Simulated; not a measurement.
# AgSb: the cost of one run

Program: an electronic-structure code. Level of theory: DFT PBE, scalar-relativistic, plane waves, PAW. These are calculated values, not measurements.

1 further run of the same task is left out (set aside as unsound or not needed).

## 1. The starting structure

Symmetry: Pm-3m, No. 221, cubic system. The conventional cell has a = 3.437 Å, b = 3.437 Å, c = 3.437 Å, α = 90.00°, β = 90.00°, γ = 90.00°. Sc (site symmetry m-3m) is surrounded by 8 Ag at 2.98 Å. Ag (site symmetry m-3m) has 8 Sc at 2.98 Å as nearest neighbours.

Structure file:

```cif
data_structure
_symmetry_space_group_name_H-M 'P 1'
_symmetry_Int_Tables_number 1
_cell_length_a 3.4371
_cell_length_b 3.4371
_cell_length_c 3.4371
_cell_angle_alpha 90.000
_cell_angle_beta 90.000
_cell_angle_gamma 90.000
_cell_volume 40.60
loop_
_atom_site_label
_atom_site_type_symbol
_atom_site_fract_x
_atom_site_fract_y
_atom_site_fract_z
_atom_site_occupancy
Sc1 Sc 0.50000 0.50000 0.50000 1
Ag1 Ag 0.00000 0.00000 0.00000 1
```

It is the result of an earlier relaxation at this level (volume 20.30 Å³/atom; gap on the mesh: none (metal)).

## 2. Sc → Sb: the starting cell

The start of AgSb: fractional positions of relaxed ScAg, cell scaled by 0.931, a guess from tabulated radii.

## 3. Quick check of gap, pressure and forces (AgSb)

Input file input.yaml:

```yaml
crystal:
  lattice:
    - [3.2014703379, 0.0, 0.0]
    - [0.0, 3.2014703379, 0.0]
    - [0.0, 0.0, 3.2014703379]
  atoms:
    - { symbol: Sb, position: [0.5, 0.5, 0.5] }
    - { symbol: Ag, position: [0.0, 0.0, 0.0] }
basis:
  ecutwfc: 420
kpoints:
  mp_grid: { grid: [6, 6, 6] }
hamiltonian:
  xc: pbe
scf:
  occupations: { method: gaussian, width: 0.1 }
output:
  forces: true
  stress: true
  eigenvalues: true
```

Run with:

```
dft run input.yaml --threads 1 --pin off --max-ram 1331MiB --backend cpu --events-out ev --progress --plain --runs-dir out
```

What time and memory should one allow on 1 thread of an Arm CPU, shared host?

About 1.4 s, with a peak of 0.28 GiB.
